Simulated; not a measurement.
# TaW4: further runs on a relaxed guess

This session takes a relaxed cell of TaW4 and sets out to see whether it has a gap, which orbitals make up the states near it and how charge is shared, tighten the relaxation and test it by its phonons.

Program: an electronic-structure code. Level of theory: DFT PBE, scalar-relativistic, plane waves, PAW. These are calculated values, not measurements.

### 1 The starting structure

It takes space group R-3m (No. 166, trigonal). The conventional cell has a = 4.533 Å, b = 4.533 Å, c = 13.880 Å, α = 90.00°, β = 90.00°, γ = 120.00°. Ta (site symmetry -3m) has 14 W at 2.78 to 3.19 Å as nearest neighbours. W (site symmetry 3m) has 5 W at 2.74 to 2.77 Å and 3 Ta at 2.78 Å as nearest neighbours. Around W (site symmetry 3m) lie 7 W at 2.76 to 2.79 Å and 1 Ta at 2.80 Å.

Structure file:

```cif
data_structure
_symmetry_space_group_name_H-M 'P 1'
_symmetry_Int_Tables_number 1
_cell_length_a 5.3156
_cell_length_b 5.3156
_cell_length_c 5.3156
_cell_angle_alpha 50.476
_cell_angle_beta 50.476
_cell_angle_gamma 50.476
_cell_volume 82.33
loop_
_atom_site_label
_atom_site_type_symbol
_atom_site_fract_x
_atom_site_fract_y
_atom_site_fract_z
_atom_site_occupancy
Ta1 Ta 0.50000 0.50000 0.50000 1
W1 W 0.90112 0.90112 0.90112 1
W2 W 0.09888 0.09888 0.09888 1
W3 W 0.29828 0.29828 0.29828 1
W4 W 0.70172 0.70172 0.70172 1
```

It is the end of an earlier relaxation with the same method, from a generated guess; it is a trial structure. At a tolerance of 0.05 Å it has space group R-3m (No. 166); it has 16.47 Å³/atom, an uncorrected energy of -0.08 eV/atom over the elements.

### 2 Bands, states and charges

File input.yaml:

```yaml
crystal:
  lattice:
    - [2.2664608907, 1.3085418054, 4.6267437]
    - [-2.2664608907, 1.3085418054, 4.6267437]
    - [0.0, -2.6170836107, 4.6267437]
  atoms:
    - { symbol: Ta, position: [0.5, 0.5, 0.5] }
    - { symbol: W, position: [0.901121, 0.901121, 0.901121] }
    - { symbol: W, position: [0.098879, 0.098879, 0.098879] }
    - { symbol: W, position: [0.298277, 0.298277, 0.298277] }
    - { symbol: W, position: [0.701723, 0.701723, 0.701723] }
basis:
  ecutwfc: 420
kpoints:
  mp_grid: { grid: [12, 12, 12] }
  band_path:
    path:
      - [[0.0, 0.0, 0.0], [0.5, 0.5, 0.5], [0.78000806, 0.21999194, 0.5]]
      - [[0.5, -0.21999194, 0.21999194], [0.5, 0.0, 0.0], [0.0, 0.0, 0.0], [0.35999597, -0.35999597, 0.0]]
      - [[0.64000403, 0.0, 0.35999597], [0.5, 0.0, 0.5], [0.0, 0.0, 0.0]]
    npoints: 14
hamiltonian:
  xc: pbe
scf:
  occupations: { method: gaussian, width: 0.1 }
  n_extra_bands: 12
output:
  forces: true
  stress: true
  eigenvalues: true
  populations: true
  dos: { projected: true, de: 0.02, nscf_kmesh: { grid: [15, 15, 15] } }
  bader: true
```

Command:

```
dft run input.yaml --threads 1 --pin off --max-ram 3072MiB --backend cpu --events-out ev --progress --plain --runs-dir out
```

What it wrote:

```text
Warning: RAYON_NUM_THREADS=1 ignored (pool sized by the plan → 1); use --threads N
scf.n_extra_bands = 12 over 35 filled bands (N_el = 69.0): the run solves 47 bands
Engine: dft, x86_64-unknown-linux-gnu
Pseudopotentials: kind: paw
Pseudopotential: Ta, paw, valence charge 13, recommended cutoff 420 eV (normal), Ta.paw
Pseudopotential: W, paw, valence charge 14, recommended cutoff 420 eV (normal), W.paw
Functional definition: PBE
  parameter kappa = 0.804
  parameter beta = 0.06672455060314922
  exchange = pbe_x(kappa = kappa, mu = beta*pi^2/3)
  correlation = pbe_c(beta = beta)
Crystal: 5 atoms, lattice volume = 82.331 Å³
Basis set: ecut = 420 eV, 1605 PW (Γ), exchange–correlation on 72×72×72 points (8 copies of the dense FFT grid, shifted against one another)
Bands: 47, of which v1, the nominal top of the filled ones, is band 35 counted from 1 (34 counted from 0)
Symmetry: 12 space group operations
Space group: R-3m (ITA 166), of the structure as read, at distance tolerance 4.4e-5 Å
k-points: 189 of 1728
Non-local potential: Ta, projectors of the file, l = 0: 3, l = 1: 2, l = 2: 2, l = 3: 1
Non-local potential: W, projectors of the file, l = 0: 3, l = 1: 2, l = 2: 2, l = 3: 1
PAW form: soft (Blöchl's): semilocal exchange-correlation on the pseudo side does not see the compensation charge
PAW one-centre angular grid: Ta, 590 points (default); XC on 64 Gauss nodes
PAW one-centre angular grid: W, 590 points (default); XC on 64 Gauss nodes
Initial density: superposition of atomic densities (neutral atoms: chi_scale 0, normalization atom), corrected by the library's trained network
Initial wavefunctions: pseudopotential atomic-orbital guess
Functional: x = pbe(κ = 0.804, μ = 0.2195149727645171), c = pbe(β = 0.06672455060314922)
SCF iter   1: F=—  HF=-51471.937736 eV  |F-HF|=—  |Δ(HF+E_count)|=         —  Δρ=2.48e-3  dr2=6.23e-3  ethr=1.77e-3  ⟨swp⟩=5.1  Hψ=34412  notcnv=0  defer=34
preconditioner: auto → Kerker (q_TF=auto, 2.649 Å⁻¹)  [metal: Δε(μ)=0.006 eV  Ē_g=5.911 eV  σ=0.100 eV  W_gap=0.03  n_scr=20 (ndim 8)  ℏωp=22.0 eV  f_vac=0.000  D(μ)=1.83/eV (n_scr^D=14)]
SCF iter   2: F=—  HF=-51471.937109 eV  |F-HF|=—  |Δ(HF+E_count)|=   6.28e-4  Δρ=1.45e-3  dr2=2.21e-3  ethr=9.03e-6  ⟨swp⟩=1.1  Hψ=10449  notcnv=0  defer=40
SCF iter   3: F=—  HF=-51471.936843 eV  |F-HF|=—  |Δ(HF+E_count)|=   2.66e-4  Δρ=1.39e-4  dr2=1.27e-5  ethr=3.20e-6  ⟨swp⟩=2.0  Hψ=10493  notcnv=0  defer=40
SCF iter   4: F=—  HF=-51471.936844 eV  |F-HF|=—  |Δ(HF+E_count)|=   1.34e-6  Δρ=2.45e-5  dr2=7.56e-7  ethr=1.84e-8  ⟨swp⟩=2.4  Hψ=13640  notcnv=0  defer=40
iter 5 did not close the SCF: its close was put off for the readings that it lacked (scf_convergence_deferred on its scf_iter line)
SCF iter   5: F=-51471.936844 eV  HF=-51471.936844 eV  |F-HF|=2.52e-8  |Δ(HF+E_count)|=   1.11e-7  Δρ=6.52e-6  dr2=4.40e-8  ethr=1.10e-9  ⟨swp⟩=2.0  Hψ=10400  notcnv=0  defer=40
SCF iter   6: F=-51471.936844 eV  HF=-51471.936844 eV  |F-HF|=1.24e-10  |Δ(HF+E_count)|=   7.04e-9  Δρ=1.08e-6  dr2=6.37e-10  ethr=6.38e-11  ⟨swp⟩=6.0  Hψ=32570  notcnv=0
SCF 1 converged in 6 iterations: F = -51471.936844 eV  dr2 = 6.37e-10
NSCF: frozen V_eff on 101 k-points
NSCF: frozen V_eff on 344 k-points
SCF converged after 6 iterations
Free energy (F): -51471.936844 eV
Harris-Foulkes:  -51471.936844 eV  (|F-HF|=1.24e-10)
Internal energy: -51471.927754 eV  (E = F + TS)
E sigma→0 (E₀):  -51471.932299 eV
Entropy (-TS):   -0.009090 eV (-1.818 meV/atom)
Fermi energy:    21.311503 eV
--- Per-component energies (eV) ---
  E_band       = -454.935152
  E_kinetic    = 2163.670085
  E_local      = -3003.956819  (includes V_loc(G=0)·N_el)
  E_nonlocal   = 16.720798
  E_hartree    = 1070.080054
  E_xc         = -1285.780594
  E_vxc        = -1158.649140  (∫ρ·V_xc dr)
  E_paw        = -42646.516595  (= ΣΔE_a)
  E_vpaw       = -612.880186  (= ΣTr[D̂ρ^β])
  E_aug_tail   = -0.000092  (compensation charges beyond the density's cutoff)
  E_ewald      = -7786.144593
  E_smearing   = -0.009090  (= −TS)
  E_closure    = -0.000000  (closes the sum)
  Σ components = -51471.936844   (vs F -51471.936844, Δ=0.00e0)
--- Forces (eV/Å), atoms counted from 1 ---
  atom   1  Ta    -0.00000000     0.00000000    -0.00000000
  atom   2  W     -0.00000000     0.00000000     0.00016589
  atom   3  W      0.00000000    -0.00000000    -0.00016589
  atom   4  W     -0.00000000    -0.00000000    -0.00077382
  atom   5  W      0.00000000     0.00000000     0.00077382
  max |Σ_I F_I| component: 5.78e-19 eV/Å
--- Stress (GPa, compression-positive) ---
        0.007671      -0.000000      -0.000000
       -0.000000       0.007671      -0.000000
       -0.000000      -0.000000      -0.023113
  P = ⅓ Tr σ = -0.0026 GPa (-0.026 kbar)
--- Band table (eV; the first three rows and the last of 189) ---
  k-point 0: bands = ["-52.5023", "-52.4149", "-52.3263", "-52.3044", "-46.0210", "-17.0374", "-17.0222", "-17.0222", "-16.8336", "-16.8097", "-16.8097", "-16.5412", "-16.5017", "-16.5017", "-16.2968", "-16.2968", "-16.2354", "-12.5792", "-12.5792", "-12.5722", "12.2698", "17.6612", "17.6612", "17.8488", "17.8488", "18.4982", "18.4982", "18.5244", "18.5244", "18.6514", "18.8433", "19.6523", "19.8280", "20.6613", "20.6613", "20.8114", "23.9001", "23.9001", "24.4885", "24.4885", "24.7010", "24.7010", "25.0959", "25.0959", "25.4984", "25.4984", "29.6274"]
  k-point 1: bands = ["-52.5004", "-52.4157", "-52.3269", "-52.3049", "-46.0211", "-17.0527", "-17.0326", "-17.0208", "-16.8436", "-16.8038", "-16.7811", "-16.5424", "-16.5029", "-16.4919", "-16.3076", "-16.2915", "-16.2376", "-12.5806", "-12.5782", "-12.5717", "12.3877", "17.4170", "17.7132", "17.9006", "17.9377", "17.9545", "18.0734", "18.4043", "18.6661", "19.1910", "19.3092", "19.5866", "20.1327", "20.6406", "20.7475", "20.8236", "23.7522", "23.8913", "23.9761", "24.0464", "24.4994", "24.5206", "25.1663", "25.3434", "25.5341", "25.8955", "29.4722"]
  k-point 2: bands = ["-52.4948", "-52.4180", "-52.3287", "-52.3064", "-46.0212", "-17.0911", "-17.0562", "-17.0040", "-16.8643", "-16.7960", "-16.7208", "-16.5447", "-16.4991", "-16.4711", "-16.3370", "-16.2801", "-16.2436", "-12.5851", "-12.5754", "-12.5695", "12.7332", "17.1446", "17.2598", "17.7035", "17.8239", "17.8668", "18.0511", "18.3489", "18.8503", "19.4990", "19.7864", "20.0101", "20.4178", "20.5787", "20.9761", "21.0422", "22.8039", "23.3315", "23.3885", "24.0199", "24.4081", "24.4553", "24.9463", "25.2744", "25.4537", "26.7766", "29.1187"]
  k-point 188: bands = ["-52.4873", "-52.4307", "-52.3306", "-52.2994", "-46.0212", "-16.9757", "-16.9757", "-16.9160", "-16.8877", "-16.8877", "-16.7669", "-16.5958", "-16.5002", "-16.5002", "-16.3625", "-16.2669", "-16.2669", "-12.5984", "-12.5751", "-12.5751", "14.6126", "14.7732", "16.1408", "16.1408", "17.6753", "17.8078", "19.1483", "19.1483", "19.2032", "19.2032", "19.3047", "19.3047", "19.6697", "19.6697", "23.5650", "23.5754", "23.5754", "24.0430", "24.0430", "24.0817", "24.4993", "24.4993", "25.3854", "25.3854", "26.9176", "26.9176", "26.9213"]
--- Löwdin populations: 5 sites ---
  site symbol       q [e]
     0     Ta     12.9319
     1      W     13.8800
     2      W     13.8800
     3      W     13.8288
     4      W     13.8288
  spilling = 0.009428 (of n_electrons = 69.000000)
--- Bader charges: 5 sites ---
  site symbol  charge [e]  shift [e]
     0     Ta      0.7206     0.0001
     1      W     -0.2263     0.0001
     2      W     -0.2263     0.0001
     3      W     -0.1339     0.0000
     4      W     -0.1340     0.0000
  estimated error of the sums over rays = 6.2e-4 e
```

Run time: 84 s. Hardware: 1 thread of Intel Xeon 6975P-C (Granite Rapids), shared host; peak memory 1.1 GiB.

By site:

```csv
atom,Löwdin electrons,Bader charge (e),Bader volume (Å³)
Ta1,12.93,+0.72,14.4
W2,13.88,-0.23,17.1
W3,13.88,-0.23,17.1
W4,13.83,-0.13,16.9
W5,13.83,-0.13,16.9
```

The Löwdin counts miss 0.65 of the 69 electrons, which the atomic orbitals do not span, so they are no charges.

From bands.tsv, the levels nearest the Fermi level at the path's corners, in eV from the Fermi level:

```
point  band 32  band 33  band 34  band 35  band 36  band 37  band 38  band 39
    Γ    -1.66    -1.48    -0.65    -0.65    -0.50     2.59     2.59     3.18
    T    -2.01    -1.64    -1.64     2.25     2.26     2.26     2.73     2.73
   H2    -1.44    -1.21    -1.09    -0.74     0.49     1.18     1.22     2.39
   H0    -1.44    -1.21    -1.09    -0.74     0.49     1.18     1.22     2.39
    L    -1.58    -1.45    -0.96     0.50     0.66     0.99     2.04     2.18
    Γ    -1.66    -1.48    -0.65    -0.65    -0.50     2.59     2.59     3.18
   S0    -1.66    -1.33    -1.33    -0.68     0.80     1.11     1.44     1.61
   S2    -1.66    -1.33    -1.33    -0.68     0.80     1.11     1.44     1.61
    F    -2.07    -0.75    -0.25     0.88     1.08     1.22     2.33     2.47
    Γ    -1.66    -1.48    -0.65    -0.65    -0.50     2.59     2.59     3.18
```

States per cell in windows of 1 eV, from dos.tsv and pdos.tsv (zero at the Fermi level):

```csv
from,to,total,Ta 5d,W 6s,W 5d
-8,-7,0.44,0.00,0.32,0.02
-7,-6,0.79,0.03,0.51,0.10
-6,-5,2.52,0.28,0.82,1.17
-5,-4,4.71,0.62,0.64,3.17
-4,-3,2.94,0.41,0.15,2.27
-3,-2,7.51,1.03,0.10,6.19
-2,-1,6.99,1.07,0.41,5.04
-1,0,2.90,0.56,0.20,1.80
0,1,2.40,0.42,0.08,1.67
1,2,4.29,0.68,0.08,3.41
2,3,5.67,0.75,0.07,4.72
3,4,6.72,1.23,0.29,4.96
```

The solved bands begin to run out at 4.3 eV, so nothing above is shown.

Below -8 eV lie 40 or so more states.

### 3 A further run, with the input changed

File input.yaml:

```yaml
crystal:
  lattice:
    - [2.2664608907, 1.3085418054, 4.6267437]
    - [-2.2664608907, 1.3085418054, 4.6267437]
    - [0.0, -2.6170836107, 4.6267437]
  atoms:
    - { symbol: Ta, position: [0.5, 0.5, 0.5] }
    - { symbol: W, position: [0.901121, 0.901121, 0.901121] }
    - { symbol: W, position: [0.098879, 0.098879, 0.098879] }
    - { symbol: W, position: [0.298277, 0.298277, 0.298277] }
    - { symbol: W, position: [0.701723, 0.701723, 0.701723] }
basis:
  ecutwfc: 420
kpoints:
  mp_grid: { grid: [12, 12, 12] }
hamiltonian:
  xc: pbe
scf:
  occupations: { method: gaussian, width: 0.1 }
  max_iter: many
output:
  forces: true
  eigenvalues: true
  stress: true
```

Command:

```
dft run input.yaml --threads 1 --pin off --max-ram 3072MiB --backend cpu --events-out ev --progress --plain --runs-dir out
```

What it wrote:

```text
Error: YAML parse error: error: line 20 column 13: invalid u64
  --> <input>:20:13
   |
18 | scf:
19 |   occupations: { method: gaussian, width: 0.1 }
20 |   max_iter: many
   |             ^ invalid u64
21 | output:
22 |   forces: true
   |
```

Wall time 0.03 s (1 thread of Intel Xeon 6975P-C (Granite Rapids), shared host); peak memory 0.027 GiB.

### 4 Diagnosis

The program refused the input before any cycle. It says: «line 20 column 13: invalid u64»

In the input, scf.max_iter is many. The parser can't turn the typed value into what the key holds.

What to do: delete scf.max_iter (the default then holds).

(Continued in part 2 of 3.)
